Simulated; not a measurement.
# SiB4N: a trial structure relaxed

Aim: relax a trial structure of SiB4N and see where it ends.

Computed with an electronic-structure code (DFT PBE, scalar-relativistic, plane waves, PAW, unless a step's input says otherwise).

## (1) The structure to begin with

The structure is cubic, space group F-43m (No. 216). Conventional cell: a = 6.091 Å, b = 6.091 Å, c = 6.091 Å, α = 90.00°, β = 90.00°, γ = 90.00°. Si (site symmetry -43m) is surrounded by 12 B at 2.53 Å and 4 N at 2.64 Å. Around B (site symmetry 3m) lie 6 B at 2.15 Å. Around N (site symmetry -43m) lie 12 B at 2.53 Å and 4 Si at 2.64 Å.

As a file:

```
Si B N
1.0
     0.00000    3.04556    3.04556
     3.04556    0.00000    3.04556
     3.04556    3.04556    0.00000
Si B N
1 4 1
Cartesian
  0.0000 0.0000 0.0000
  2.2842 3.8069 3.8069
  2.2842 2.2842 2.2842
  3.8069 2.2842 3.8069
  3.8069 3.8069 2.2842
  4.5683 4.5683 4.5683
```

A structure generator made this guess: species swapped into a database cell of HfZrMo4 (F-43m, No. 216), with Si on the Zr sites, N on the Hf sites and B on the Mo sites. Lengths come from tabulated atomic sizes and are only a guess.

## (2) Probe: one point on a coarse mesh

input.yaml reads:

```yaml
crystal:
  lattice:
    - [0.0, 3.04555926, 3.04555926]
    - [3.04555926, 0.0, 3.04555926]
    - [3.04555926, 3.04555926, 0.0]
  atoms:
    - { symbol: Si, position: [0.0, 0.0, 0.0] }
    - { symbol: B, position: [0.87497219, 0.37500927, 0.37500927] }
    - { symbol: B, position: [0.37500927, 0.37500927, 0.37500927] }
    - { symbol: B, position: [0.37500927, 0.87497219, 0.37500927] }
    - { symbol: B, position: [0.37500927, 0.37500927, 0.87497219] }
    - { symbol: "N", position: [0.75, 0.75, 0.75] }
basis:
  ecutwfc: 420
kpoints:
  mp_grid: { grid: [6, 6, 6] }
hamiltonian:
  xc: pbe
scf:
  occupations: { method: gaussian, width: 0.1 }
  lower_state_search: "off"
output:
  forces: true
  stress: true
  eigenvalues: true
```

On the command line:

```console
> dft run input.yaml --threads 1 --pin off --max-ram 2560MiB --backend cpu --events-out ev --progress --plain --runs-dir out
```

Output, cut to the lines that bear on the results:

```text
[...]
SCF converged after 6 iterations
Free energy (F): -1631.518129 eV
[...]
E sigma→0 (E₀):  -1631.514720 eV
Entropy (-TS):   -0.006818 eV (-1.136 meV/atom)
Fermi energy:    8.988591 eV
[...]
--- Forces (eV/Å), atoms counted from 1 ---
  atom   1  Si    -0.00000000     0.00000000     0.00000000
  atom   2  B      0.12881118    -0.12881118    -0.12881118
  atom   3  B      0.12881118     0.12881118     0.12881118
  atom   4  B     -0.12881118     0.12881118    -0.12881118
  atom   5  B     -0.12881118    -0.12881118     0.12881118
  atom   6  N      0.00000000    -0.00000000    -0.00000000
[...]
--- Stress (GPa, compression-positive) ---
      -28.446537      -0.000000      -0.000000
        0.000000     -28.446537       0.000000
       -0.000000       0.000000     -28.446537
  P = ⅓ Tr σ = -28.4465 GPa (-284.465 kbar)
--- Band table (eV; the first three rows and the last of 16) ---
  k-point 0: bands = ["-6.8739", "-1.4491", "2.3614", "3.8143", "3.8143", "3.8143", "5.5837", "5.5837", "5.5837", "6.3550", "7.5719", "7.5719", "7.9944", "7.9944", "7.9944", "14.6713", "14.6713"]
[...]
```

It took 3.5 s on 1 thread of Intel Xeon at 2.50GHz (Skylake/Cascade Lake), shared host; peak memory 0.33 GiB.

Read-out: pressure -28.4 GPa, largest force 0.22 eV/Å, gap on this mesh none (metal). A cheap, loose relaxation comes first.

## (3) Spin check on a coarse mesh

Changes to input.yaml since step 2:

```diff
@@ -11,3 +11,3 @@
     - { symbol: B, position: [0.37500927, 0.37500927, 0.87497219] }
-    - { symbol: "N", position: [0.75, 0.75, 0.75] }
+    - { symbol: "N", position: [0.75, 0.75, 0.75], spin: 1.0 }
 basis:
@@ -25 +25,4 @@
   eigenvalues: true
+  populations: true
+magnetization:
+  spin_polarized: true
```

On the command line:

```console
> dft run input.yaml --threads 1 --pin off --max-ram 2560MiB --backend cpu --events-out ev --progress --plain --runs-dir out
```

Output, cut to the lines that bear on the results:

```text
[...]
SCF converged after 21 iterations
Magnetization: -0.0000 μB (10.5000 up, 10.5000 down)
Absolute magnetization: 0.0000 μB (∫|ρ↑−ρ↓|, with the PAW one-centre terms)
Spin contamination: 0.0000 ħ² per cell (⟨S²⟩ above its minimum at these occupations)
[...]
  k-point 0 ↑: bands = ["-6.8739", "-1.4491", "2.3614", "3.8143", "3.8143", "3.8143", "5.5837", "5.5837", "5.5837", "6.3550", "7.5719", "7.5719", "7.9944", "7.9944", "7.9944", "14.6714", "14.6714"]
[...]
--- Löwdin populations: 6 sites ---
  site symbol       q [e]    m [muB]
     0     Si      3.0992     0.0000
     1      B      3.0749     0.0000
     2      B      3.0749     0.0000
     3      B      3.0749     0.0000
     4      B      3.0749     0.0000
     5      N      5.3843    -0.0000
  spilling = 0.010329 (of n_electrons = 21.000000)
```

Wall time 16 s (1 thread of Intel Xeon at 2.50GHz (Skylake/Cascade Lake), shared host); peak memory 0.35 GiB.

Per atom:

```csv
atom,Löwdin electrons
Si1,3.10
B2,3.07
B3,3.07
B4,3.07
B5,3.07
N6,5.38
```

The Löwdin counts miss 0.22 of the 21 electrons, which the atomic orbitals do not span, so they are no charges.

The same cell is solved with trial moments on N. The largest site moment that stays is 0.00 μB and the cell's total 0.00 μB. The workflow keeps spin only above 0.25 μB on a site, so the next run goes without spin.

(Part 1 of 3 ends here.)
